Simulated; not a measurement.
# A two-dimensional sheet of GaP of the honeycomb type: a line through an energy map, part 2 of 2

One line of a two-coordinate grid on a two-dimensional sheet of GaP of the honeycomb type (2 atoms in the cell): buckling: height of Ga1 above P2 is varied, at lattice constant a of the sheet (both vectors scaled alike) = 3.635 Å.

DFT LDA, scalar-relativistic, plane waves, PAW. The steps go on from the part before.

## (7) Point (3.635 Å, 0.714 Å)

Input file input.yaml:

```yaml
crystal:
  lattice:
    - [3.635, 0.0, 0.0]
    - [-1.8175, 3.1480023428, 0.0]
    - [0.0, 0.0, 28.0]
  atoms:
    - { symbol: Ga, position: [0.3333333333, 0.6666666667, 0.51275] }
    - { symbol: P, position: [0.6666666667, 0.3333333333, 0.48725] }
  periodic: [true, true, false]
basis:
  ecutwfc: 420
kpoints:
  mp_grid: { grid: [9, 9, 1] }
hamiltonian:
  xc: lda
scf:
  occupations: { method: gaussian, width: 0.02 }
output:
  forces: true
  stress: true
  eigenvalues: true
```

Started as:

```console
> dft run input.yaml --threads 1 --pin off --max-ram 3072MiB --backend cpu --events-out ev --progress --plain --runs-dir out
```

What it wrote, cut to the lines that bear on the results:

```text
[...]
SCF converged after 7 iterations
Free energy (F): -4432.402419 eV
[...]
E sigma→0 (E₀):  -4432.402419 eV
Fermi energy:    -4.203331 eV
[...]
--- Forces (eV/Å), atoms counted from 1 ---
  atom   1  Ga    -0.00000000    -0.00000000    -0.55084619
  atom   2  P      0.00000000     0.00000000     0.55058405
[...]
--- 2D stress c σ (N/m, compression-positive) ---
        3.798887       0.000000       0.000000
        0.000000       3.798887       0.000000
        0.000000       0.000000       0.000000
  P = ½ c Tr σ = 3.7989 N/m
--- Band table (eV; the first three rows and the last of 12) ---
  k-point 0: bands = ["-19.6275", "-19.5266", "-19.5266", "-19.4151", "-19.4151", "-16.7092", "-8.4087", "-4.7991", "-4.7991", "-2.8993", "-1.2919 (-1.2920°)", "-0.5196", "0.0832"]
[...]
  ° read free of the cell's end (the report's vacuum.weakly_bound_levels)
```

It took 5.8 s on 1 thread of Arm Neoverse V1, shared host; peak memory 0.37 GiB.

From the log: gap on the mesh 1.19 eV; ionisation potential 4.16 eV (top face), 5.44 eV (bottom face); electron affinity 2.97 eV (top face), 4.25 eV (bottom face).

## (8) A further run, with the input changed

Changes to input.yaml since step 7:

```diff
@@ -15,7 +15,9 @@
   xc: lda
+  hubbard: { sites: [{ species: Ga, l: p, u_eff: 20.0 }] }
 scf:
   occupations: { method: gaussian, width: 0.02 }
+  max_iter: 80
 output:
   forces: true
+  eigenvalues: true
   stress: true
-  eigenvalues: true
```

Started as:

```console
> dft run input.yaml --threads 1 --pin off --max-ram 3072MiB --backend cpu --events-out ev --progress --plain --runs-dir out
```

What it wrote, cut to the lines that bear on the results:

```text
Warning: RAYON_NUM_THREADS=1 ignored (pool sized by the plan → 1); use --threads N
Ga: projections on atomic orbitals take those of the free atom [Ar] 3d10 4s2 4p1, of charge +0.00 (hamiltonian.pseudopotentials.projection_atoms); the dataset's partial waves leave at most 1.1e-6 of an orbital's norm unspanned inside its sphere
P: projections on atomic orbitals take those of the free atom [Ne] 3s2 3p3, of charge +0.00 (hamiltonian.pseudopotentials.projection_atoms); the dataset's partial waves leave at most 1.0e-7 of an orbital's norm unspanned inside its sphere
[...]
[... 4 set-up lines as earlier in the session ...]
[...]
Crystal: 2 atoms, lattice volume = 320.404 Å³
Basis set: ecut = 420 eV, 6189 PW (Γ)
[...]
SCF converged after 12 iterations
an eigenvalue changed by more than its tolerance at an iteration that met the thresholds in force, so the SCF went on 1 time: the last check found none over its tolerance
Free energy (F): -4422.239176 eV
[...]
E sigma→0 (E₀):  -4422.239176 eV
Fermi energy:    -3.027814 eV
[...]
--- Forces (eV/Å), atoms counted from 1 ---
  atom   1  Ga     0.00000000    -0.00000000     0.39440434
  atom   2  P      0.00000000     0.00000000    -0.39442680
[...]
--- 2D stress c σ (N/m, compression-positive) ---
       11.384541       0.000000       0.000000
        0.000000      11.384541       0.000000
        0.000000       0.000000       0.000000
  P = ½ c Tr σ = 11.3845 N/m
--- Band table (eV; the first three rows and the last of 12) ---
  k-point 0: bands = ["-20.7402", "-20.6364", "-20.6364", "-20.5321", "-20.5321", "-16.3590", "-6.1693", "-3.3935", "-3.3935", "-2.6625", "-2.3121", "-1.5054", "-0.2691"]
[...]
  the weakly bound empty levels are not read free of the cell's end (hubbard_term)
Occupation matrices written to <dir>
```

Wall time 11 s (1 thread of Arm Neoverse V1, shared host); peak memory 0.39 GiB.

## (9) A look at that input

The run converged and reported no error. That alone doesn't make the input a sound one.

In the input, hamiltonian.hubbard.sites is [{species: Ga, l: p, u_eff: 20.0}]. The U is far outside the few eV that correlated shells need; it reshapes the shell's occupations.

The way back: delete hamiltonian.hubbard.sites.

```csv
run,ending,energy change,gap (eV),force (eV/Å),cycles,time
step 7,converged,0,1.19,0.55,7,5.8 s
altered,converged,+5.08 eV/atom (U changed: no physical gain or loss),0.73,0.39,12,11 s
```

Changing the Hubbard U moves the energy by +5.08 eV/atom, and the gap on the mesh goes from 1.19 to 0.73 eV and the largest force goes from 0.55 to 0.39 eV/Å. The U term adds an energy of its own, so the shift says nothing about which run is better. Cost: 12 SCF cycles against 7, 11 s against 5.8 s.

## (10) Grid point (3.635 Å, 1.000 Å)

Changes to input.yaml since step 7:

```diff
@@ -6,4 +6,4 @@
   atoms:
-    - { symbol: Ga, position: [0.3333333333, 0.6666666667, 0.51275] }
-    - { symbol: P, position: [0.6666666667, 0.3333333333, 0.48725] }
+    - { symbol: Ga, position: [0.3333333333, 0.6666666667, 0.5178571429] }
+    - { symbol: P, position: [0.6666666667, 0.3333333333, 0.4821428571] }
   periodic: [true, true, false]
```

Started as:

```console
> dft run input.yaml --threads 1 --pin off --max-ram 3072MiB --backend cpu --events-out ev --progress --plain --runs-dir out
```

What it wrote:

```text
[... 33 lines left out ...]
SCF 1 converged in 8 iterations: F = -4432.020910 eV  dr2 = 1.82e-8
SCF converged after 8 iterations
Free energy (F): -4432.020910 eV
Harris-Foulkes:  -4432.020910 eV  (|F-HF|=4.90e-8)
Internal energy: -4432.020296 eV  (E = F + TS)
E sigma→0 (E₀):  -4432.020603 eV
Entropy (-TS):   -0.000614 eV (-0.307 meV/atom)
Fermi energy:    -3.934247 eV
--- Per-component energies (eV) ---
  E_band       = -262.659090
  E_kinetic    = 184.796406
  E_local      = -18123.391336  (includes V_loc(G=0)·N_el)
  E_nonlocal   = 461.170743
  E_hartree    = 8875.893924
  E_xc         = -128.603670
  E_vxc        = -117.569497  (∫ρ·V_xc dr)
  E_paw        = -2451.305849  (= ΣΔE_a)
  E_vpaw       = -419.446437  (= ΣTr[D̂ρ^β])
  E_aug_tail   = -0.000116  (compensation charges beyond the density's cutoff)
  E_ewald      = 6747.573770
  E_core_change = 1.845831  (= ΣΔE_core)
  E_smearing   = -0.000614  (= −TS)
  E_closure    = -0.000000  (closes the sum)
  Σ components = -4432.020910   (vs F -4432.020910, Δ=0.00e0)
--- Forces (eV/Å), atoms counted from 1 ---
  atom   1  Ga    -0.00000000     0.00000000    -2.12074384
  atom   2  P      0.00000000     0.00000000     2.12075225
  max |Σ_I F_I| component: 8.40e-6 eV/Å
--- 2D stress c σ (N/m, compression-positive) ---
        1.359440       0.000000       0.000000
        0.000000       1.359440       0.000000
        0.000000       0.000000       0.000000
  P = ½ c Tr σ = 1.3594 N/m
--- Band table (eV; the first three rows and the last of 12) ---
  k-point 0: bands = ["-19.1291", "-19.0704", "-19.0704", "-18.9636", "-18.9636", "-15.9896", "-8.5993", "-3.9416", "-3.9416", "-3.5104", "-0.9616 (-0.9702°)", "-0.4851", "0.0716"]
  k-point 1: bands = ["-19.1281", "-19.0766", "-19.0700", "-18.9659", "-18.9573", "-15.8281", "-8.4946", "-5.0404", "-4.2224", "-3.3774", "-0.6679 (-0.6934°)", "-0.1326", "0.2538"]
  k-point 2: bands = ["-19.1363", "-19.0812", "-19.0696", "-18.9714", "-18.9404", "-15.3585", "-8.3910", "-6.6073", "-4.7906", "-3.1492", "-0.8227 (-0.8227°)", "-0.0325", "0.6410"]
  k-point 11: bands = ["-19.1679", "-19.0844", "-19.0589", "-18.9607", "-18.9274", "-13.3314", "-10.5600", "-7.9895", "-5.4624", "-3.8544", "-0.6868", "1.5796", "2.6091"]
  ° read free of the cell's end (the report's vacuum.weakly_bound_levels)
```

Wall time 6.4 s (1 thread of Arm Neoverse V1, shared host); peak memory 0.38 GiB.

Read from this run: work function 3.15 eV (top face), 4.72 eV (bottom face); gap on the mesh 0.03 eV, too small against the smearing to count.

## (11) The line in numbers

What follows sums up all 2 parts.

| buckling: height of Ga1 above P2 (Å) | step | energy (meV/atom) | slope (meV/atom per Å) | band gap on the k-mesh (eV) |
| --- | --- | --- | --- | --- |
| 0.000 | 3 | 79 | 0 | 2.29 |
| 0.143 | 4 | 69 | −134 | 2.27 |
| 0.286 | 5 | 44 | −207 | 2.22 |
| 0.429 | – | 15 | −174 | 2.14 |
| 0.571 | 6 | 0 | −13 | 1.72 |
| 0.714 | 7 | 17 | 275 | 1.19 |
| 0.857 | – | 83 | 660 | 0.61 |
| 1.000 | 10 | 208 | 1060 | 0.03 |

Energies count from the lowest point of the line. Rows without a step come from runs not printed here or follow by symmetry. Slopes come from the forces (and the stress, where the cell changes), not from differences of energies.

```csv
run,outcome
"step 8, run with hubbard.sites [{species: Ga, l: p, u_eff: 20.0}] (against step 7)","converged, 12 SCF cycles; not a sound result"
```

**Reading.** Along the line the energy is lowest at 0.571 Å. Energies and slopes round the minimum, fitted together, put the minimum at 0.5786 Å, with a curvature of about 1600 meV/atom per Å². The well is lopsided: two grid steps out, the energy rises by 44 meV/atom towards smaller values and 83 meV/atom towards larger ones. The highest point computed, at 1.000 Å, lies 208 meV/atom above the lowest. This is one cut through a surface in two coordinates; the map's lowest point lies off it.
